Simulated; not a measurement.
**Cd2Se3: what a guessed cell relaxes into**

Aim: relax a trial structure of Cd2Se3 and see where it ends.

Method: DFT PBE, scalar-relativistic, plane waves, PAW.

3 further runs of the same task are left out: 2 that didn't finish, 1 set aside as unsound or not needed.

## Step 1: The structure to begin with

Symmetry: P-3m1, No. 164, trigonal system. Conventional cell: a = 4.370 Å, b = 4.370 Å, c = 6.923 Å, α = 90.00°, β = 90.00°, γ = 120.00°. Cd (site symmetry 3m) has 7 Se at 2.63 to 3.06 Å as nearest neighbours. Se (site symmetry 3m) is surrounded by 4 Cd at 2.63 to 2.75 Å. Se (site symmetry -3m) has 6 Cd at 3.06 Å as nearest neighbours.

As a file:

```
CELL_PARAMETERS angstrom
4.36971 0.00000 0.00000
-2.18485 3.78428 0.00000
0.00000 0.00000 6.92294
ATOMIC_POSITIONS crystal
Cd 0.66667 0.33333 0.75087
Cd 0.33333 0.66667 0.24913
Se 0.66667 0.33333 0.35402
Se 0.33333 0.66667 0.64598
Se 0.00000 0.00000 0.00000
```

A structure generator made this guess: species swapped into a database cell of Tb2O3 (P-3m1, No. 164), with Cd on the Tb sites and Se on the O sites. Its size is a rough estimate.

## Step 2: The guess as it stands, on a coarse mesh

File input.yaml:

```yaml
crystal:
  lattice:
    - [4.36970753, 0.0, 0.0]
    - [-2.18485377, 3.78427773, 0.0]
    - [0.0, 0.0, 6.922943]
  atoms:
    - { symbol: Cd, position: [0.66666667, 0.33333333, 0.75087351] }
    - { symbol: Cd, position: [0.33333333, 0.66666667, 0.24912649] }
    - { symbol: Se, position: [0.66666667, 0.33333333, 0.35401821] }
    - { symbol: Se, position: [0.33333333, 0.66666667, 0.64598179] }
    - { symbol: Se, position: [0.0, 0.0, 0.0] }
basis:
  ecutwfc: 420
kpoints:
  mp_grid: { grid: [6, 6, 4] }
hamiltonian:
  xc: pbe
scf:
  occupations: { method: gaussian, width: 0.1 }
  lower_state_search: "off"
output:
  forces: true
  stress: true
  eigenvalues: true
```

Command:

```console
$ dft run input.yaml --threads 1 --pin off --max-ram 2560MiB --backend cpu --events-out ev --progress --plain --runs-dir out
```

The log of the run, shortened:

```text
Warning: RAYON_NUM_THREADS=1 ignored (pool sized by the plan → 1); use --threads N
[...]
Pseudopotentials: kind: paw
Pseudopotential: Cd, paw, valence charge 20, recommended cutoff 420 eV (normal), Cd.paw
Pseudopotential: Se, paw, valence charge 16, recommended cutoff 420 eV (normal), Se.paw
Functional definition: PBE
[...]
Crystal: 5 atoms, lattice volume = 114.479 Å³
Basis set: ecut = 420 eV, 2249 PW (Γ), exchange–correlation on 60×60×96 points (8 copies of the dense FFT grid, shifted against one another)
Bands: 53, of which v1, the nominal top of the filled ones, is band 44 counted from 1 (43 counted from 0)
Symmetry: 12 space group operations
Space group: P-3m1 (ITA 164), of the structure as read, at distance tolerance 4.9e-5 Å
[...]
SCF converged after 7 iterations
Free energy (F): -32916.048806 eV
[...]
E sigma→0 (E₀):  -32916.040090 eV
Entropy (-TS):   -0.017431 eV (-3.486 meV/atom)
Fermi energy:    10.545123 eV
[...]
--- Forces (eV/Å), atoms counted from 1 ---
  atom   1  Cd    -0.00000000    -0.00000000     1.03303511
  atom   2  Cd     0.00000000     0.00000000    -1.03303511
  atom   3  Se     0.00000000     0.00000000    -0.51568792
  atom   4  Se    -0.00000000    -0.00000000     0.51568792
  atom   5  Se     0.00000000    -0.00000000     0.00000000
[...]
--- Stress (GPa, compression-positive) ---
        7.726290      -0.000000       0.000000
       -0.000000       7.726290      -0.000000
        0.000000      -0.000000       8.693720
  P = ⅓ Tr σ = 8.0488 GPa (80.488 kbar)
--- Band table (eV; the first three rows and the last of 24) ---
[...]
```

Wall time 5.2 s (1 thread of Intel Xeon Platinum 8488C (Sapphire Rapids), shared host); peak memory 0.48 GiB.

The probe gives pressure 8.0 GPa, largest force 1.03 eV/Å, gap on this mesh none (metal). A cheap, loose relaxation comes first.

[end of part 1 of 3]
